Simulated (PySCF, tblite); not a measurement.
**C₃H₈O₄SeSi: geometry, infrared bands and NMR shifts**

What infrared bands and NMR shifts should C₃H₈O₄SeSi (`COC(=O)[Si](O)(O)[Se]C`) show?

The runs use tblite 0.8.0 and PySCF 2.14.0, with density-fitted response routines of our own; the level of theory stands in each step. All values are computed, except where a source is named. Atoms are numbered from 0 throughout.

## (1) The starting structure

17 atoms, charge 0, multiplicity 1; geometry from: force field or distance geometry start.

Bonds of the start (Å): C0–O1 1.44, O1–C2 1.39, C2–O3 1.25, C2–Si4 1.85, Si4–O5 1.71, Si4–O6 1.73, Si4–Se7 2.28, Se7–C8 1.95, C0–H9 1.10, C0–H10 1.11, C0–H11 1.10, O5–H12 0.99, O6–H13 0.99, C8–H14 1.10, C8–H15 1.11, C8–H16 1.11.

## (2) Geometry optimisation with GFN2-xTB

What the job is given:

```
{"job": {"kind": "relax", "xc": "GFN2-xTB", "basis": "xTB"}, "charge": 0, "multiplicity": 1}
C      2.798000    -0.786100     0.331300
O      1.578400    -0.150300    -0.093300
C      0.715400     0.452700     0.818500
O      0.947600     0.476200     2.043200
Si    -0.854900     1.200100     0.196100
O     -1.206200     2.625100     1.079600
O     -0.670000     1.601400    -1.475500
Se    -2.560800    -0.286800     0.445600
C     -1.719900    -1.590500    -0.742200
H      3.308400    -1.192900    -0.552100
H      2.559400    -1.618100     1.029100
H      3.447100    -0.047000     0.833200
H     -2.071600     2.945400     0.730900
H     -1.566700     1.892600    -1.762700
H     -0.757500    -1.906800    -0.315800
H     -2.392200    -2.468200    -0.834300
H     -1.561600    -1.134800    -1.741600
```

Command:

```
OMP_NUM_THREADS=1 python probes_run.py task.json out
```

The driver reads the jobs from task.json and runs them one after another.

**Question.** This job is followed by: GFN2-xTB harmonic vibrations, gas phase; GIAO PBE0/pcSseg-1 NMR shielding, non-relativistic, gas phase. Predict these results of the whole session: strongest single infrared mode (GFN2-xTB); zero-point energy (GFN2-xTB); ¹³C shifts against TMS (PBE0/pcSseg-1); ¹H shifts against TMS (PBE0/pcSseg-1, means over atoms taken as alike); ¹⁷O shifts against H2O (PBE0/pcSseg-1, means over atoms taken as alike); ²⁹Si shifts against TMS (PBE0/pcSseg-1); ⁷⁷Se shifts against Me2Se (PBE0/pcSseg-1).

The runs gave:

```
                                                               quantity                   value
                              strongest single infrared mode (GFN2-xTB)   1738 cm⁻¹, 377 km/mol
                                           zero-point energy (GFN2-xTB)           71.9 kcal/mol
                                 ¹³C shifts against TMS (PBE0/pcSseg-1)    184.0, 51.3, 8.5 ppm
 ¹H shifts against TMS (PBE0/pcSseg-1, means over atoms taken as alike)    3.91, 2.48, 1.96 ppm
¹⁷O shifts against H2O (PBE0/pcSseg-1, means over atoms taken as alike)  484.3, 212.5, 59.0 ppm
                                ²⁹Si shifts against TMS (PBE0/pcSseg-1)               -34.4 ppm
                              ⁷⁷Se shifts against Me2Se (PBE0/pcSseg-1)                -208 ppm
```

What this shows: Relaxing lowered the energy by 0.899 eV in 126 steps; the close pair that moved most is Si4–O6, from 1.729 to 1.614 Å. All 45 modes are real, so the xTB geometry is a minimum. The strongest single mode, at 1738 cm⁻¹, moves mainly C2 and O3. GFN2-xTB is a fitted tight-binding method: band positions and strengths are rough. Its intensities can rank the bands wrongly. H9, H10, H11 (mean) (hydrogen on a methyl carbon bonded to O) lies farthest downfield among hydrogen, at 3.91 ppm; its carbon carries O, which withdraws density. At PBE0/pcSseg-1: The largest span, 774 ppm, is at O3, where the paramagnetic term is -551 ppm. Spin-orbit coupling is left out, which matters for shieldings and couplings at and beside the heavy atoms.

Wall-clock with 17 atoms in the input: PBE0/pcSseg-1 NMR shielding in PySCF, 59 s, on one thread of Arm Neoverse V1. The hosts were shared with other jobs.
